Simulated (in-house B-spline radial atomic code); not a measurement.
# Np¹⁰⁺: excited configurations in jj coupling

Wanted: excitation energies of Np¹⁰⁺ as differences of total energies (ΔSCF).

The numbers are computed with in-house B-spline radial atomic code version 1 (Dirac-Hartree-Fock, average of configuration, Fermi nucleus, basis-set limit), except any that are marked as measured or tabulated.

### Step 1. What is computed

* element: neptunium (Z = 93)
* charge: +10
* electrons: 83
* configuration: 1s2 2s2 2p6 3s2 3p6 3d10 4s2 4p6 4d10 4f14 5s2 5p6 5d10 5f-1 6s2 6p-2
* Hamiltonian: Dirac-Coulomb
* nucleus: Fermi, rms radius 5.744 fm

In configurations, a minus sign after the shell means j = l − 1/2 and a plus sign j = l + 1/2; the count of electrons follows.

Settings of the run:

```ini
Z = 93
electrons = 83.0
configuration = 1s2 2s2 2p6 3s2 3p6 3d10 4s2 4p6 4d10 4f14 5s2 5p6 5d10 5f-1 6s2 6p-2
hamiltonian = dirac
method = hf
spin_polarised = False
nucleus = fermi
rms_radius = 5.743554869145866
mass_number = 237
atomic_mass = 237.04817164
speed_of_light = 137.035999084
```

This reference run was done before. Its total energy is -28824.159945 hartree, and its levels are (the highest eight at most):

```tsv
orbital	occupation	energy (eV)	<r> (bohr)
5s1/2	2	-501.86	0.6546
5p1/2	2	-432.87	0.6789
5p3/2	4	-370.82	0.7523
5d3/2	4	-265.50	0.8292
5d5/2	6	-254.30	0.8506
6s1/2	2	-184.06	1.320
6p1/2	2	-161.29	1.411
5f5/2	1	-145.63	1.084
```

### Step 2. Configuration 1s2 2s2 2p6 3s2 3p6 3d10 4s2 4p6 4d10 4f14 5s2 5p6 5d10 5f-1 6s2 6p-1 8f+1

Settings of the run:

```ini
Z = 93
electrons = 83.0
configuration = 1s2 2s2 2p6 3s2 3p6 3d10 4s2 4p6 4d10 4f14 5s2 5p6 5d10 5f-1 6s2 6p-1 8f+1
hamiltonian = dirac
method = hf
spin_polarised = False
nucleus = fermi
rms_radius = 5.743554869145866
mass_number = 237
atomic_mass = 237.04817164
speed_of_light = 137.035999084
```

### Step 3. 1s2 2s2 2p6 3s2 3p6 3d10 4s2 4p6 4d10 4f14 5s2 5p6 5d-3 5d+6 5f-1 6s2 6p-2 7s1

Settings of the run:

```ini
Z = 93
electrons = 83.0
configuration = 1s2 2s2 2p6 3s2 3p6 3d10 4s2 4p6 4d10 4f14 5s2 5p6 5d-3 5d+6 5f-1 6s2 6p-2 7s1
hamiltonian = dirac
method = hf
spin_polarised = False
nucleus = fermi
rms_radius = 5.743554869145866
mass_number = 237
atomic_mass = 237.04817164
speed_of_light = 137.035999084
```

### Step 4. Configuration 1s2 2s2 2p6 3s2 3p6 3d10 4s2 4p6 4d10 4f14 5s2 5p6 5d10 6s2 6p-2 9g-1

Settings of the run:

```ini
Z = 93
electrons = 83.0
configuration = 1s2 2s2 2p6 3s2 3p6 3d10 4s2 4p6 4d10 4f14 5s2 5p6 5d10 6s2 6p-2 9g-1
hamiltonian = dirac
method = hf
spin_polarised = False
nucleus = fermi
rms_radius = 5.743554869145866
mass_number = 237
atomic_mass = 237.04817164
speed_of_light = 137.035999084
```

### Step 5. Configuration 1s2 2s2 2p6 3s2 3p6 3d10 4s2 4p6 4d10 4f14 5s2 5p6 5d10 5f-1 6s2 6p+2

The settings differ from step 4 so:

```diff
@@ -2,3 +2,3 @@
 electrons = 83.0
-configuration = 1s2 2s2 2p6 3s2 3p6 3d10 4s2 4p6 4d10 4f14 5s2 5p6 5d10 6s2 6p-2 9g-1
+configuration = 1s2 2s2 2p6 3s2 3p6 3d10 4s2 4p6 4d10 4f14 5s2 5p6 5d10 5f-1 6s2 6p+2
 hamiltonian = dirac
```

### Step 6. 1s2 2s2 2p6 3s2 3p6 3d10 4s2 4p6 4d10 4f14 5s2 5p6 5d10 5f+1 6s2 6p-2

The settings differ from step 5 so:

```diff
@@ -2,3 +2,3 @@
 electrons = 83.0
-configuration = 1s2 2s2 2p6 3s2 3p6 3d10 4s2 4p6 4d10 4f14 5s2 5p6 5d10 5f-1 6s2 6p+2
+configuration = 1s2 2s2 2p6 3s2 3p6 3d10 4s2 4p6 4d10 4f14 5s2 5p6 5d10 5f+1 6s2 6p-2
 hamiltonian = dirac
```

Before running: How far above the reference does each configuration lie (order and size, in eV)?

**Answer**, as computed:

| net move | configuration | energy above the reference (eV) | with Breit, QED, recoil (eV) | largest <r> (bohr) |
| --- | --- | --- | --- | --- |
| 5f5/2 → 5f7/2 | 1s2 2s2 2p6 3s2 3p6 3d10 4s2 4p6 4d10 4f14 5s2 5p6 5d10 5f+1 6s2 6p-2 | 1.824 | 1.785 | 1.41 |
| 2×6p1/2 → 2×6p3/2 | 1s2 2s2 2p6 3s2 3p6 3d10 4s2 4p6 4d10 4f14 5s2 5p6 5d10 5f-1 6s2 6p+2 | 29.371 | 29.054 | 1.54 |
| 5f5/2 → 9g7/2 | 1s2 2s2 2p6 3s2 3p6 3d10 4s2 4p6 4d10 4f14 5s2 5p6 5d10 6s2 6p-2 9g-1 | 122.89 | 123.02 | 9.30 |
| 6p1/2 → 8f7/2 | 1s2 2s2 2p6 3s2 3p6 3d10 4s2 4p6 4d10 4f14 5s2 5p6 5d10 5f-1 6s2 6p-1 8f+1 | 123.68 | 123.41 | 5.53 |
| 5d3/2 → 7s | 1s2 2s2 2p6 3s2 3p6 3d10 4s2 4p6 4d10 4f14 5s2 5p6 5d-3 5d+6 5f-1 6s2 6p-2 7s1 | 164.19 | 164.21 | 2.33 |

**Reading.** At the bottom stands 5f5/2 → 5f7/2 (1.824 eV), at the top 5d3/2 → 7s (164.19 eV). Koopmans' estimate of the ionisation threshold is 145.63 eV; 1 configuration exceeds it by over 2 % and could autoionise. These are averages over configurations, without correlation, not spectroscopic levels.

Timing: 6 timed runs behind this took 2.6 to 3.3 s of wall time each (median 3.1 s), on one thread (processor not recorded).
